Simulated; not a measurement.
# F4GeH2: reaction (ligand exchange), part 2 of 4

Wanted: the energy profile along the reaction (ligand exchange), from relaxed end points and a band of images. Meant to form: Ge1–F6, H7–H2; to break: Ge1–H2, H7–F6. The start is a guess near the saddle point, from which both ends are pulled out.

RKS PBE/def2-SVP. The steps go on from the part before.

### Step 4. More of the same log: end point A relaxed

Output, continued:

```text
relax step  18: F+E_penalty+E_count = -67386.41896547 eV  Δ(F+E_penalty+E_count) = -1.709e-2 eV  max|allowed force component| = 2.526e-1 eV/Å  Δτ_max = 0.1125 Å  (28 SCF iters, accepted)
these checks for a lower state are left out or cut short: starts, cluster_reference, orbital_swaps, neighbouring_geometries, increment
1059 factors; their error is unknown
mean field evaluation 128: about -67386.4049 eV, gradient 6.1e-2 eV
mean field -67386.40485583 eV, -2476.4047023060 hartree, gradient 4.0e-5 eV, S^2 0.000000; 0 other end points of the search recorded, 0 dependent functions left out
the calculation of the forces begins
reference -67386.40488583 eV, -2476.4047034085 hartree; 35, 35 occupied and 63, 63 virtual orbitals, 1059 factors
relax step  19: F+E_penalty+E_count = -67386.40485583 eV  Δ(F+E_penalty+E_count) = +1.411e-2 eV  max|allowed force component| = 1.824e0 eV/Å  Δτ_max = 0.1647 Å  (30 SCF iters, rejected (line search))
these checks for a lower state are left out or cut short: starts, cluster_reference, orbital_swaps, neighbouring_geometries, increment
1059 factors; their error is unknown
mean field -67386.43387528 eV, -2476.4057687510 hartree, gradient 1.2e-5 eV, S^2 0.000000; 0 other end points of the search recorded, 0 dependent functions left out
the calculation of the forces begins
reference -67386.43390544 eV, -2476.4057698595 hartree; 35, 35 occupied and 63, 63 virtual orbitals, 1059 factors
relax step  20: F+E_penalty+E_count = -67386.43387528 eV  Δ(F+E_penalty+E_count) = -1.491e-2 eV  max|allowed force component| = 2.677e-1 eV/Å  Δτ_max = 0.0814 Å  (28 SCF iters, accepted)
these checks for a lower state are left out or cut short: starts, cluster_reference, orbital_swaps, neighbouring_geometries, increment
1059 factors; their error is unknown
mean field -67386.44964723 eV, -2476.4063483598 hartree, gradient 1.4e-5 eV, S^2 0.000000; 0 other end points of the search recorded, 0 dependent functions left out
the calculation of the forces begins
reference -67386.44967730 eV, -2476.4063494646 hartree; 35, 35 occupied and 63, 63 virtual orbitals, 1059 factors
relax step  21: F+E_penalty+E_count = -67386.44964723 eV  Δ(F+E_penalty+E_count) = -1.577e-2 eV  max|allowed force component| = 4.268e-1 eV/Å  Δτ_max = 0.0804 Å  (28 SCF iters, accepted)
these checks for a lower state are left out or cut short: starts, cluster_reference, orbital_swaps, neighbouring_geometries, increment
1059 factors; their error is unknown
mean field -67386.47646671 eV, -2476.4073339571 hartree, gradient 2.0e-5 eV, S^2 0.000000; 0 other end points of the search recorded, 0 dependent functions left out
the calculation of the forces begins
reference -67386.47649652 eV, -2476.4073350529 hartree; 35, 35 occupied and 63, 63 virtual orbitals, 1059 factors
relax step  22: F+E_penalty+E_count = -67386.47646671 eV  Δ(F+E_penalty+E_count) = -2.682e-2 eV  max|allowed force component| = 3.219e-1 eV/Å  Δτ_max = 0.1266 Å  (28 SCF iters, accepted)
these checks for a lower state are left out or cut short: starts, cluster_reference, orbital_swaps, neighbouring_geometries, increment
1059 factors; their error is unknown
mean field -67386.50017428 eV, -2476.4082051945 hartree, gradient 4.9e-5 eV, S^2 0.000000; 0 other end points of the search recorded, 0 dependent functions left out
the calculation of the forces begins
reference -67386.50020377 eV, -2476.4082062781 hartree; 35, 35 occupied and 63, 63 virtual orbitals, 1059 factors
relax step  23: F+E_penalty+E_count = -67386.50017428 eV  Δ(F+E_penalty+E_count) = -2.371e-2 eV  max|allowed force component| = 1.521e0 eV/Å  Δτ_max = 0.1849 Å  (31 SCF iters, accepted)
these checks for a lower state are left out or cut short: starts, cluster_reference, orbital_swaps, neighbouring_geometries, increment
1059 factors; their error is unknown
mean field evaluation 160: about -67386.5729 eV, gradient 2.5e-1 eV
mean field -67386.57308361 eV, -2476.4108845628 hartree, gradient 2.4e-5 eV, S^2 0.000000; 0 other end points of the search recorded, 0 dependent functions left out
the calculation of the forces begins
reference -67386.57311270 eV, -2476.4108856318 hartree; 35, 35 occupied and 63, 63 virtual orbitals, 1059 factors
relax step  24: F+E_penalty+E_count = -67386.57308361 eV  Δ(F+E_penalty+E_count) = -7.291e-2 eV  max|allowed force component| = 5.856e-1 eV/Å  Δτ_max = 0.2000 Å  (29 SCF iters, accepted)
these checks for a lower state are left out or cut short: starts, cluster_reference, orbital_swaps, neighbouring_geometries, increment
1059 factors; their error is unknown
mean field -67386.59585655 eV, -2476.4117214529 hartree, gradient 8.1e-6 eV, S^2 0.000000; 0 other end points of the search recorded, 0 dependent functions left out
the calculation of the forces begins
reference -67386.59588550 eV, -2476.4117225170 hartree; 35, 35 occupied and 63, 63 virtual orbitals, 1059 factors
relax step  25: F+E_penalty+E_count = -67386.59585655 eV  Δ(F+E_penalty+E_count) = -2.277e-2 eV  max|allowed force component| = 5.836e-1 eV/Å  Δτ_max = 0.1280 Å  (28 SCF iters, accepted)
these checks for a lower state are left out or cut short: starts, cluster_reference, orbital_swaps, neighbouring_geometries, increment
1059 factors; their error is unknown
mean field -67386.52128201 eV, -2476.4089808894 hartree, gradient 6.5e-5 eV, S^2 0.000000; 0 other end points of the search recorded, 0 dependent functions left out
the calculation of the forces begins
reference -67386.52131079 eV, -2476.4089819469 hartree; 35, 35 occupied and 63, 63 virtual orbitals, 1059 factors
relax step  26: F+E_penalty+E_count = -67386.52128201 eV  Δ(F+E_penalty+E_count) = +7.457e-2 eV  max|allowed force component| = 1.556e0 eV/Å  Δτ_max = 0.1821 Å  (31 SCF iters, rejected (line search))
these checks for a lower state are left out or cut short: starts, cluster_reference, orbital_swaps, neighbouring_geometries, increment
1059 factors; their error is unknown
mean field -67386.61621146 eV, -2476.4124694822 hartree, gradient 1.2e-5 eV, S^2 0.000000; 0 other end points of the search recorded, 0 dependent functions left out
the calculation of the forces begins
reference -67386.61624023 eV, -2476.4124705394 hartree; 35, 35 occupied and 63, 63 virtual orbitals, 1059 factors
relax step  27: F+E_penalty+E_count = -67386.61621146 eV  Δ(F+E_penalty+E_count) = -2.035e-2 eV  max|allowed force component| = 1.431e-1 eV/Å  Δτ_max = 0.0911 Å  (29 SCF iters, accepted)
these checks for a lower state are left out or cut short: starts, cluster_reference, orbital_swaps, neighbouring_geometries, increment
1059 factors; their error is unknown
mean field -67386.61582066 eV, -2476.4124551204 hartree, gradient 8.4e-6 eV, S^2 0.000000; 0 other end points of the search recorded, 0 dependent functions left out
the calculation of the forces begins
reference -67386.61584923 eV, -2476.4124561705 hartree; 35, 35 occupied and 63, 63 virtual orbitals, 1059 factors
relax step  28: F+E_penalty+E_count = -67386.61582066 eV  Δ(F+E_penalty+E_count) = +3.908e-4 eV  max|allowed force component| = 2.738e-1 eV/Å  Δτ_max = 0.0783 Å  (28 SCF iters, rejected (line search))
these checks for a lower state are left out or cut short: starts, cluster_reference, orbital_swaps, neighbouring_geometries, increment
1059 factors; their error is unknown
mean field evaluation 192: about -67386.6790 eV, gradient 2.2e0 eV
mean field -67386.62003341 eV, -2476.4126099361 hartree, gradient 7.4e-5 eV, S^2 0.000000; 0 other end points of the search recorded, 0 dependent functions left out
the calculation of the forces begins
reference -67386.62006205 eV, -2476.4126109888 hartree; 35, 35 occupied and 63, 63 virtual orbitals, 1059 factors
relax step  29: F+E_penalty+E_count = -67386.62003341 eV  Δ(F+E_penalty+E_count) = -3.822e-3 eV  max|allowed force component| = 2.876e-2 eV/Å  Δτ_max = 0.0391 Å  (26 SCF iters, accepted)
these checks for a lower state are left out or cut short: starts, cluster_reference, orbital_swaps, neighbouring_geometries, increment
1059 factors; their error is unknown
mean field -67386.62061380 eV, -2476.4126312653 hartree, gradient 7.1e-5 eV, S^2 0.000000; 0 other end points of the search recorded, 0 dependent functions left out
the calculation of the forces begins
reference -67386.62064238 eV, -2476.4126323156 hartree; 35, 35 occupied and 63, 63 virtual orbitals, 1059 factors
relax step  30: F+E_penalty+E_count = -67386.62061380 eV  Δ(F+E_penalty+E_count) = -5.804e-4 eV  max|allowed force component| = 2.344e-2 eV/Å  Δτ_max = 0.0218 Å  (26 SCF iters, accepted)
1059 factors; their error is unknown
mean field -67386.62061380 eV, -2476.4126312653 hartree, gradient 7.1e-5 eV, S^2 0.000000; 1 other end points of the search recorded, 0 dependent functions left out
the calculation of the forces begins
reference -67386.62064238 eV, -2476.4126323156 hartree; 35, 35 occupied and 63, 63 virtual orbitals, 1059 factors
Total energy: -67386.62064238 eV, -2476.4126323156 hartree
Atom 0 at     0.232497     0.123457     0.115846 Å, force     0.015930     0.013134     0.023441 eV/Å
Atom 1 at     0.706606     0.364336     1.548035 Å, force    -0.005173    -0.000561    -0.017014 eV/Å
Atom 2 at     1.576399    -0.311960    -0.893482 Å, force    -0.003125    -0.002330    -0.000732 eV/Å
Atom 3 at    -0.515177     1.457092    -0.692328 Å, force    -0.001075    -0.001439    -0.001343 eV/Å
Atom 4 at    -0.849226    -1.262000    -0.080054 Å, force    -0.007628    -0.006855    -0.001869 eV/Å
Atom 5 at    -1.997955     0.202963     1.574475 Å, force     0.000611    -0.013157    -0.004674 eV/Å
Atom 6 at    -2.039446    -0.573889     1.031009 Å, force     0.000460     0.011207     0.002191 eV/Å
Dipole moment:     0.068938    -0.124891     0.339015 e Å
```

It took 48 s on 2 threads of Arm Neoverse V1, shared host; peak memory 0.13 GiB.

Relaxation path, one in 2:

```csv
step,energy from step 1 (eV),largest force component (eV/Å)
1,0.0000,0.2769
3,-0.0392,1.8396
5,-0.0968,0.1115
7,-0.0993,0.0348
9,-0.0996,0.0916
11,-0.1021,0.4110
13,-0.1096,0.2483
15x,-0.0939,1.3962
17,-0.1371,0.2319
19x,-0.1400,1.8236
21,-0.1848,0.4268
23,-0.2354,1.5213
25,-0.3310,0.5836
27,-0.3514,0.1431
29,-0.3552,0.0288
30,-0.3558,0.0234
```

Step 1 is the start. 5 steps were tried and not accepted (12, 15, 19, 26, 28; marked x where the table lists them).

After: Bond lengths: Ge1–H2 1.528 Å, Ge1–F3 1.736 Å, Ge1–F4 1.729 Å, Ge1–F5 1.769 Å, F6–H7 0.949 Å. Angles: H2–Ge1–F3 110.1°, H2–Ge1–F4 116.8°, H2–Ge1–F5 114.7°, F3–Ge1–F4 104.9°, F3–Ge1–F5 102.3°, F4–Ge1–F5 106.7°.

### Step 5. Pulling towards end B

Springs on the bonds that form and break draw the guess towards this end; the thresholds are loose.

Contents of input.yaml:

```yaml
crystal:
  periodic: [false, false, false]
  atoms:
    - { symbol: Ge, position_ang: [0.0, 0.0, 0.0] }
    - { symbol: H, position_ang: [0.0, 0.0, 1.9] }
    - { symbol: F, position_ang: [1.5842, 0.0, -0.5594] }
    - { symbol: F, position_ang: [-0.7913, 1.3709, -0.5594] }
    - { symbol: F, position_ang: [-0.7913, -1.3709, -0.5594] }
    - { symbol: F, position_ang: [-1.879, 0.0, 0.6243] }
    - { symbol: H, position_ang: [-1.0089, 0.0, 1.7574] }
basis:
  gaussian: { orbitals: def2-SVP }
hamiltonian:
  xc: pbe
relax:
  f_tol: 0.15
  max_steps: 25
  restrain:
    - { distance: [0, 5], at: 1.68, k: 30.0 }
    - { distance: [6, 1], at: 0.66, k: 30.0 }
    - { distance: [0, 1], at: 2.75, k: 30.0 }
    - { distance: [6, 5], at: 2.12, k: 30.0 }
```

On the command line:

```sh
$ dft run input.yaml --threads 2 --pin off --max-ram 3072MiB --backend cpu --events-out ev --progress --plain --runs-dir out
```

What it wrote:

```text
Warning: RAYON_NUM_THREADS=2 ignored (pool sized by the plan → 2); use --threads N
[... 7 set-up lines as earlier in the session ...]
1059 factors; their error is unknown
mean field evaluation 1: about -67375.7109 eV, gradient 6.9e1 eV
mean field evaluation 2: about -67278.1967 eV, gradient 2.2e2 eV
mean field evaluation 4: about -67383.0318 eV, gradient 1.1e1 eV
mean field evaluation 8: about -67383.2204 eV, gradient 2.4e-1 eV
mean field evaluation 16: about -67383.1444 eV, gradient 1.5e-4 eV
mean field -67383.14437410 eV, -2476.2848818126 hartree, gradient 1.4e-5 eV, S^2 0.000000; 0 other end points of the search recorded, 0 dependent functions left out
the calculation of the forces begins
reference -67383.14440256 eV, -2476.2848828585 hartree; 35, 35 occupied and 63, 63 virtual orbitals, 1059 factors
relax step   1: F+E_penalty+E_count = -67383.14437410 eV  Δ(F+E_penalty+E_count) = +0.000e0 eV  max|allowed force component| = 4.317e0 eV/Å  E_restraint = 21.28976273 eV  max|allowed force component, restraints' pulls added| = 2.327e1 eV/Å  Δτ_max = 0.0000 Å  (31 SCF iters, accepted)
  distance Ge 0 - F 5 = 1.9800 Å
  distance H 6 - H 1 = 1.0189 Å
  distance Ge 0 - H 1 = 1.9000 Å
  distance H 6 - F 5 = 1.4286 Å
these checks for a lower state are left out or cut short: starts, cluster_reference, orbital_swaps, neighbouring_geometries, increment
1059 factors; their error is unknown
mean field -67383.16153053 eV, -2476.2855122996 hartree, gradient 1.4e-5 eV, S^2 0.000000; 0 other end points of the search recorded, 0 dependent functions left out
the calculation of the forces begins
reference -67383.16155908 eV, -2476.2855133487 hartree; 35, 35 occupied and 63, 63 virtual orbitals, 1059 factors
relax step   2: F+E_penalty+E_count = -67383.16153053 eV  Δ(F+E_penalty+E_count) = -1.716e-2 eV  max|allowed force component| = 3.645e0 eV/Å  E_restraint = 9.03564476 eV  max|allowed force component, restraints' pulls added| = 1.447e1 eV/Å  Δτ_max = 0.1949 Å  (39 SCF iters, accepted)
  distance Ge 0 - F 5 = 1.9355 Å
  distance H 6 - H 1 = 0.8486 Å
  distance Ge 0 - H 1 = 2.2097 Å
  distance H 6 - F 5 = 1.6622 Å
these checks for a lower state are left out or cut short: starts, cluster_reference, orbital_swaps, neighbouring_geometries, increment
1059 factors; their error is unknown
mean field evaluation 32: about -67383.8274 eV, gradient 9.5e-2 eV
mean field -67383.75128125 eV, -2476.3071852390 hartree, gradient 1.6e-5 eV, S^2 0.000000; 0 other end points of the search recorded, 0 dependent functions left out
the calculation of the forces begins
reference -67383.75130947 eV, -2476.3071862757 hartree; 35, 35 occupied and 63, 63 virtual orbitals, 1059 factors
relax step   3: F+E_penalty+E_count = -67383.75128125 eV  Δ(F+E_penalty+E_count) = -5.898e-1 eV  max|allowed force component| = 3.625e0 eV/Å  E_restraint = 1.84739978 eV  max|allowed force component, restraints' pulls added| = 8.071e0 eV/Å  Δτ_max = 0.1948 Å  (36 SCF iters, accepted)
  distance Ge 0 - F 5 = 1.8372 Å
  distance H 6 - H 1 = 0.7164 Å
  distance Ge 0 - H 1 = 2.4940 Å
  distance H 6 - F 5 = 1.9475 Å
these checks for a lower state are left out or cut short: starts, cluster_reference, orbital_swaps, neighbouring_geometries, increment
1059 factors; their error is unknown
mean field -67385.02424848 eV, -2476.3539659215 hartree, gradient 2.6e-5 eV, S^2 0.000000; 0 other end points of the search recorded, 0 dependent functions left out
the calculation of the forces begins
reference -67385.02427696 eV, -2476.3539669684 hartree; 35, 35 occupied and 63, 63 virtual orbitals, 1059 factors
relax step   4: F+E_penalty+E_count = -67385.02424848 eV  Δ(F+E_penalty+E_count) = -1.273e0 eV  max|allowed force component| = 2.744e0 eV/Å  E_restraint = 0.05836244 eV  max|allowed force component, restraints' pulls added| = 1.573e0 eV/Å  Δτ_max = 0.1947 Å  (34 SCF iters, accepted)
  distance Ge 0 - F 5 = 1.7212 Å
  distance H 6 - H 1 = 0.7039 Å
  distance Ge 0 - H 1 = 2.7352 Å
  distance H 6 - F 5 = 2.1135 Å
these checks for a lower state are left out or cut short: starts, cluster_reference, orbital_swaps, neighbouring_geometries, increment
1059 factors; their error is unknown
mean field -67385.63880141 eV, -2476.3765503254 hartree, gradient 2.2e-5 eV, S^2 0.000000; 0 other end points of the search recorded, 0 dependent functions left out
the calculation of the forces begins
reference -67385.63883066 eV, -2476.3765514004 hartree; 35, 35 occupied and 63, 63 virtual orbitals, 1059 factors
relax step   5: F+E_penalty+E_count = -67385.63880141 eV  Δ(F+E_penalty+E_count) = -6.146e-1 eV  max|allowed force component| = 2.279e0 eV/Å  E_restraint = 0.07190025 eV  max|allowed force component, restraints' pulls added| = 7.821e-1 eV/Å  Δτ_max = 0.1957 Å  (35 SCF iters, accepted)
  distance Ge 0 - F 5 = 1.7168 Å
  distance H 6 - H 1 = 0.7134 Å
  distance Ge 0 - H 1 = 2.7725 Å
  distance H 6 - F 5 = 2.1292 Å
these checks for a lower state are left out or cut short: starts, cluster_reference, orbital_swaps, neighbouring_geometries, increment
1059 factors; their error is unknown
mean field evaluation 64: about -67385.9955 eV, gradient 2.5e-5 eV
mean field -67385.99549167 eV, -2476.3896584504 hartree, gradient 2.5e-5 eV, S^2 0.000000; 0 other end points of the search recorded, 0 dependent functions left out
the calculation of the forces begins
reference -67385.99552075 eV, -2476.3896595194 hartree; 35, 35 occupied and 63, 63 virtual orbitals, 1059 factors
relax step   6: F+E_penalty+E_count = -67385.99549167 eV  Δ(F+E_penalty+E_count) = -3.567e-1 eV  max|allowed force component| = 1.816e0 eV/Å  E_restraint = 0.09165845 eV  max|allowed force component, restraints' pulls added| = 8.106e-1 eV/Å  Δτ_max = 0.2000 Å  (33 SCF iters, accepted)
  distance Ge 0 - F 5 = 1.7169 Å
  distance H 6 - H 1 = 0.7246 Å
  distance Ge 0 - H 1 = 2.7724 Å
  distance H 6 - F 5 = 2.1287 Å
these checks for a lower state are left out or cut short: starts, cluster_reference, orbital_swaps, neighbouring_geometries, increment
1059 factors; their error is unknown
mean field -67386.26107290 eV, -2476.3994183809 hartree, gradient 7.9e-6 eV, S^2 0.000000; 0 other end points of the search recorded, 0 dependent functions left out
the calculation of the forces begins
reference -67386.26110189 eV, -2476.3994194461 hartree; 35, 35 occupied and 63, 63 virtual orbitals, 1059 factors
relax step   7: F+E_penalty+E_count = -67386.26107290 eV  Δ(F+E_penalty+E_count) = -2.656e-1 eV  max|allowed force component| = 1.080e0 eV/Å  E_restraint = 0.11961991 eV  max|allowed force component, restraints' pulls added| = 1.532e0 eV/Å  Δτ_max = 0.1952 Å  (34 SCF iters, accepted)
  distance Ge 0 - F 5 = 1.7159 Å
  distance H 6 - H 1 = 0.7414 Å
  distance Ge 0 - H 1 = 2.7574 Å
  distance H 6 - F 5 = 2.1225 Å
these checks for a lower state are left out or cut short: starts, cluster_reference, orbital_swaps, neighbouring_geometries, increment
1059 factors; their error is unknown
mean field -67386.37489722 eV, -2476.4036013473 hartree, gradient 8.5e-5 eV, S^2 0.000000; 0 other end points of the search recorded, 0 dependent functions left out
the calculation of the forces begins
reference -67386.37492746 eV, -2476.4036024588 hartree; 35, 35 occupied and 63, 63 virtual orbitals, 1059 factors
relax step   8: F+E_penalty+E_count = -67386.37489722 eV  Δ(F+E_penalty+E_count) = -1.138e-1 eV  max|allowed force component| = 1.712e0 eV/Å  E_restraint = 0.07212660 eV  max|allowed force component, restraints' pulls added| = 2.691e-1 eV/Å  Δτ_max = 0.2000 Å  (29 SCF iters, accepted)
  distance Ge 0 - F 5 = 1.7037 Å
  distance H 6 - H 1 = 0.7242 Å
  distance Ge 0 - H 1 = 2.7572 Å
  distance H 6 - F 5 = 2.1289 Å
these checks for a lower state are left out or cut short: starts, cluster_reference, orbital_swaps, neighbouring_geometries, increment
1059 factors; their error is unknown
mean field -67386.37052507 eV, -2476.4034406738 hartree, gradient 7.2e-5 eV, S^2 0.000000; 0 other end points of the search recorded, 0 dependent functions left out
the calculation of the forces begins
reference -67386.37055527 eV, -2476.4034417836 hartree; 35, 35 occupied and 63, 63 virtual orbitals, 1059 factors
relax step   9: F+E_penalty+E_count = -67386.37052507 eV  Δ(F+E_penalty+E_count) = +4.372e-3 eV  max|allowed force component| = 1.849e0 eV/Å  E_restraint = 0.06548184 eV  max|allowed force component, restraints' pulls added| = 4.409e-2 eV/Å  Δτ_max = 0.0325 Å  (24 SCF iters, accepted)
  distance Ge 0 - F 5 = 1.7021 Å
  distance H 6 - H 1 = 0.7205 Å
  distance Ge 0 - H 1 = 2.7610 Å
  distance H 6 - F 5 = 2.1296 Å
1059 factors; their error is unknown
mean field evaluation 96: about -67386.3705 eV, gradient 8.0e-2 eV
mean field -67386.37052507 eV, -2476.4034406738 hartree, gradient 7.2e-5 eV, S^2 0.000000; 1 other end points of the search recorded, 0 dependent functions left out
the calculation of the forces begins
reference -67386.37055527 eV, -2476.4034417836 hartree; 35, 35 occupied and 63, 63 virtual orbitals, 1059 factors
Total energy: -67386.37055527 eV, -2476.4034417836 hartree
Atom 0 at    -0.502510     0.000063    -0.396711 Å, force     0.434193     0.000245    -0.715728 eV/Å
Atom 1 at     0.159104    -0.000190     2.283881 Å, force     1.848549    -0.000036    -0.116749 eV/Å
Atom 2 at     1.094137     0.000217     0.253101 Å, force    -0.003701    -0.000038    -0.012129 eV/Å
Atom 3 at    -0.658908     1.416626    -1.362740 Å, force    -0.005923    -0.010218    -0.010126 eV/Å
Atom 4 at    -0.658872    -1.416760    -1.362355 Å, force    -0.005923     0.010072    -0.010073 eV/Å
Atom 5 at    -1.779646     0.000250     0.728499 Å, force    -0.661623     0.000080     0.194401 eV/Å
Atom 6 at    -0.539605    -0.000206     2.459825 Å, force    -1.605571    -0.000106     0.670405 eV/Å
Dipole moment:    -0.011940    -0.000033     0.071496 e Å
```

Run time: 16 s. Hardware: 2 threads of Arm Neoverse V1, shared host; peak memory 0.13 GiB.

The steps of the relaxation:

| step | energy from step 1 (eV) | largest force component (eV/Å) |
| --- | --- | --- |
| 1 | 0.0000 | 4.3174 |
| 2 | -0.0172 | 3.6453 |
| 3 | -0.6069 | 3.6249 |
| 4 | -1.8799 | 2.7439 |
| 5 | -2.4944 | 2.2790 |
| 6 | -2.8511 | 1.8157 |
| 7 | -3.1167 | 1.0797 |
| 8 | -3.2305 | 1.7125 |
| 9 | -3.2262 | 1.8485 |

Step 1 is the start. Energies and forces in the table leave out the springs, which the log lists apart; the run stops on the force with the springs' pull added.

After: Bond lengths: Ge1–F3 1.724 Å, Ge1–F4 1.722 Å, Ge1–F5 1.722 Å, Ge1–F6 1.702 Å, H2–H7 0.721 Å. Angles: F3–Ge1–F4 107.2°, F3–Ge1–F5 107.2°, F3–Ge1–F6 116.5°, F4–Ge1–F5 110.7°, F4–Ge1–F6 107.6°, F5–Ge1–F6 107.6°.

Pairs that crossed the distance rule for bonds on the way: came closer H2–H7.

(Continued in part 3 of 4.)
